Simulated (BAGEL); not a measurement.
**GaNH5F (SMILES [NH3+][GaH2-][F]): HF/3-21G (density fitting with qzvpp-jkfit)**

Aim: the vertical singlet–triplet gap of GaNH5F at HF/3-21G (density fitting with qzvpp-jkfit), from 2 runs. 

Program for the calculation: BAGEL 1.2.2.

2 further runs of the same task are left out: 2 set aside as unsound or not needed.

## Step 1: Starting point

GaNH5F has 8 atoms, charge 0, and is taken as a singlet. SMILES: `[NH3+][GaH2-][F]`. Geometry: a GFN2-xTB relaxation, a rough one for these elements and not checked as a minimum.

Bond lengths: N1–Ga2 2.177 Å, Ga2–F3 1.753 Å, N1–H4 1.017 Å, N1–H5 1.021 Å, N1–H6 1.020 Å, Ga2–H7 1.535 Å, Ga2–H8 1.535 Å. Some angles: N1–Ga2–F3 88.3°, N1–Ga2–H7 104.6°, N1–Ga2–H8 104.6°, F3–Ga2–H7 113.4°, F3–Ga2–H8 113.5°, Ga2–N1–H4 122.9°, Ga2–N1–H5 104.5°, Ga2–N1–H6 104.5°, H7–Ga2–H8 124.6°, H4–N1–H5 108.6°.

## Step 2: The energy at HF/3-21G (density fitting with qzvpp-jkfit)

input.json

```json
{ "bagel" : [

{
  "title" : "molecule",
  "basis" : "3-21g",
  "df_basis" : "qzvpp-jkfit",
  "angstrom" : true,
  "geometry" : [
    { "atom" : "N", "xyz" : [   -0.659650,    0.738460,   -0.351930 ] },
    { "atom" : "Ga", "xyz" : [    0.608300,   -0.925550,    0.251550 ] },
    { "atom" : "F", "xyz" : [    1.456160,    0.176570,    1.319520 ] },
    { "atom" : "H", "xyz" : [   -1.408330,    0.643960,   -1.033660 ] },
    { "atom" : "H", "xyz" : [   -0.006470,    1.449760,   -0.682010 ] },
    { "atom" : "H", "xyz" : [   -1.056700,    1.086220,    0.521440 ] },
    { "atom" : "H", "xyz" : [    1.403030,   -1.283510,   -1.012480 ] },
    { "atom" : "H", "xyz" : [   -0.336340,   -1.885920,    0.987550 ] }
  ]
},
{ "title" : "hf", "charge" : 0 },
{ "title" : "print", "file" : "orbitals.molden", "orbitals" : true }

]}
```

On the command line:

```bash
$ BAGEL_NUM_THREADS=1 BAGEL input.json > input.out
```

The log of the run:

```text
* using 1 threads per process

  ===============================================================
  ===============================================================

  *** Geometry ***

  { "atom" : "N", "xyz" : [     -1.246558,      1.395487,     -0.665051 ] },
  { "atom" : "Ga", "xyz" : [      1.149520,     -1.749036,      0.475361 ] },
  { "atom" : "F", "xyz" : [      2.751744,      0.333669,      2.493531 ] },
  { "atom" : "H", "xyz" : [     -2.661358,      1.216908,     -1.953334 ] },
  { "atom" : "H", "xyz" : [     -0.012227,      2.739649,     -1.288812 ] },
  { "atom" : "H", "xyz" : [     -1.996874,      2.052658,      0.985379 ] },
  { "atom" : "H", "xyz" : [      2.651342,     -2.425482,     -1.913310 ] },
  { "atom" : "H", "xyz" : [     -0.635590,     -3.563872,      1.866199 ] },

  Number of auxiliary basis functions:      510

  Since a DF basis is specified, we compute 2- and 3-index integrals:
    o Being stored without compression. Storage requirement is 0.010 GB

  Number of basis functions:       50
  Number of electrons      :       52

    * METHOD: MOLECULE                             0.18

  *** RHF ***

  === Nuclear Repulsion ===
   212.2997628272

      * DIIS with orbital gradients will be used.

  === RHF iteration (3-21g) ===
      0      -2069.70658226          0.02798572           0.05
      1      -2069.82348231          0.01519205           0.04
      2      -2069.86353519          0.00135397           0.04
      3      -2069.86423646          0.00042536           0.04
      4      -2069.86428056          0.00010664           0.04
      5      -2069.86428701          0.00001980           0.04
      6      -2069.86428727          0.00000336           0.05
      7      -2069.86428728          0.00000062           0.04
      8      -2069.86428728          0.00000023           0.04
      9      -2069.86428728          0.00000005           0.04
     10      -2069.86428728          0.00000002           0.04
     11      -2069.86428728          0.00000000           0.04
    * SCF iteration converged.

    * Permanent dipole moment:
           (    1.681668,    -1.187725,     1.103540) a.u.

    * METHOD: HF                                   0.66

    * METHOD: PRINT                                0.00

  ===============================================================
```

It took 1 s on 1 thread of Arm Neoverse V2, shared host.

## Step 3: The triplet

hf.json

```json
{ "bagel" : [

{
  "title" : "molecule",
  "basis" : "3-21g",
  "df_basis" : "qzvpp-jkfit",
  "angstrom" : true,
  "geometry" : [
    { "atom" : "N", "xyz" : [      -0.659650,       0.738460,      -0.351930 ] },
    { "atom" : "Ga", "xyz" : [       0.608300,      -0.925550,       0.251550 ] },
    { "atom" : "F", "xyz" : [       1.456160,       0.176570,       1.319520 ] },
    { "atom" : "H", "xyz" : [      -1.408330,       0.643960,      -1.033660 ] },
    { "atom" : "H", "xyz" : [      -0.006470,       1.449760,      -0.682010 ] },
    { "atom" : "H", "xyz" : [      -1.056700,       1.086220,       0.521440 ] },
    { "atom" : "H", "xyz" : [       1.403030,      -1.283510,      -1.012480 ] },
    { "atom" : "H", "xyz" : [      -0.336340,      -1.885920,       0.987550 ] }
  ]
},

{ "title" : "uhf", "nopen" : 2 },

{ "title" : "print", "file" : "orbitals.molden", "orbitals" : true }

]}
```

On the command line:

```bash
$ BAGEL_NUM_THREADS=1 BAGEL hf.json > hf.out
```

The log of the run:

```text
* using 1 threads per process

  ===============================================================
  ===============================================================

  *** Geometry ***

  { "atom" : "N", "xyz" : [     -1.246558,      1.395487,     -0.665051 ] },
  { "atom" : "Ga", "xyz" : [      1.149520,     -1.749036,      0.475361 ] },
  { "atom" : "F", "xyz" : [      2.751744,      0.333669,      2.493531 ] },
  { "atom" : "H", "xyz" : [     -2.661358,      1.216908,     -1.953334 ] },
  { "atom" : "H", "xyz" : [     -0.012227,      2.739649,     -1.288812 ] },
  { "atom" : "H", "xyz" : [     -1.996874,      2.052658,      0.985379 ] },
  { "atom" : "H", "xyz" : [      2.651342,     -2.425482,     -1.913310 ] },
  { "atom" : "H", "xyz" : [     -0.635590,     -3.563872,      1.866199 ] },

  Number of auxiliary basis functions:      510

  Since a DF basis is specified, we compute 2- and 3-index integrals:
    o Being stored without compression. Storage requirement is 0.010 GB

  Number of basis functions:       50
  Number of electrons      :       52

    * METHOD: MOLECULE                             0.18

  *** Open-shell HF ***

  === Nuclear Repulsion ===
   212.2997628272

      * DIIS with orbital gradients will be used.

  === UHF iteration (3-21g) ===
      0      -2069.34797080          0.06005161           0.09
      1      -2069.49737742          0.03984503           0.09
      2      -2069.54954184          0.02492533           0.09
      3      -2069.57889912          0.00177157           0.09
      4      -2069.58225522          0.00122300           0.09
      5      -2069.58379287          0.00077263           0.09
      6      -2069.58530668          0.00037310           0.09
      7      -2069.58559869          0.00022079           0.09
      8      -2069.58571278          0.00013763           0.09
      9      -2069.58575275          0.00008973           0.09
     10      -2069.58577354          0.00005140           0.09
     11      -2069.58577983          0.00003880           0.09
     12      -2069.58578411          0.00002542           0.09
     13      -2069.58578602          0.00001709           0.09
     14      -2069.58578672          0.00000950           0.09
     15      -2069.58578692          0.00000498           0.09
     16      -2069.58578697          0.00000248           0.09
     17      -2069.58578699          0.00000170           0.09
     18      -2069.58578699          0.00000152           0.09
     19      -2069.58578699          0.00000131           0.09
     20      -2069.58578699          0.00000109           0.09
     21      -2069.58578700          0.00000081           0.09
     22      -2069.58578700          0.00000056           0.09
     23      -2069.58578700          0.00000033           0.09
     24      -2069.58578700          0.00000019           0.09
     25      -2069.58578700          0.00000014           0.09
     26      -2069.58578700          0.00000010           0.09
     27      -2069.58578700          0.00000009           0.09
     28      -2069.58578700          0.00000007           0.09
     29      -2069.58578700          0.00000006           0.09
     30      -2069.58578700          0.00000004           0.09
     31      -2069.58578700          0.00000003           0.09
     32      -2069.58578700          0.00000002           0.09
     33      -2069.58578700          0.00000002           0.09
     34      -2069.58578700          0.00000001           0.09
    * SCF iteration converged.

    * S^2 (UHF) is 2.0473

    * Permanent dipole moment:
           (    1.933765,    -1.019979,     1.390602) a.u.

    * METHOD: UHF                                  3.28

    * METHOD: PRINT                                0.00

  ===============================================================
```

Run time: 3.6 s. Hardware: 1 thread of Arm Neoverse V2, shared host.

## Step 4: Summary of results

Level: HF/3-21G (density fitting with qzvpp-jkfit).

| quantity | value |
| --- | --- |
| singlet: total energy | -2069.86429 Eh |
| singlet: dipole moment | 5.94 D |
| singlet: HOMO energy | -10.63 eV |
| singlet: LUMO energy | 3.54 eV |
| singlet: HOMO–LUMO gap | 14.17 eV |
| triplet: total energy | -2069.58579 Eh |
| triplet: dipole moment | 6.59 D |
| triplet: ⟨S²⟩ | 2.047 |
| vertical energy of the triplet above the singlet | 7.578 eV |

In words: At this shape the triplet lies 7.58 eV (731 kJ/mol) above the singlet.
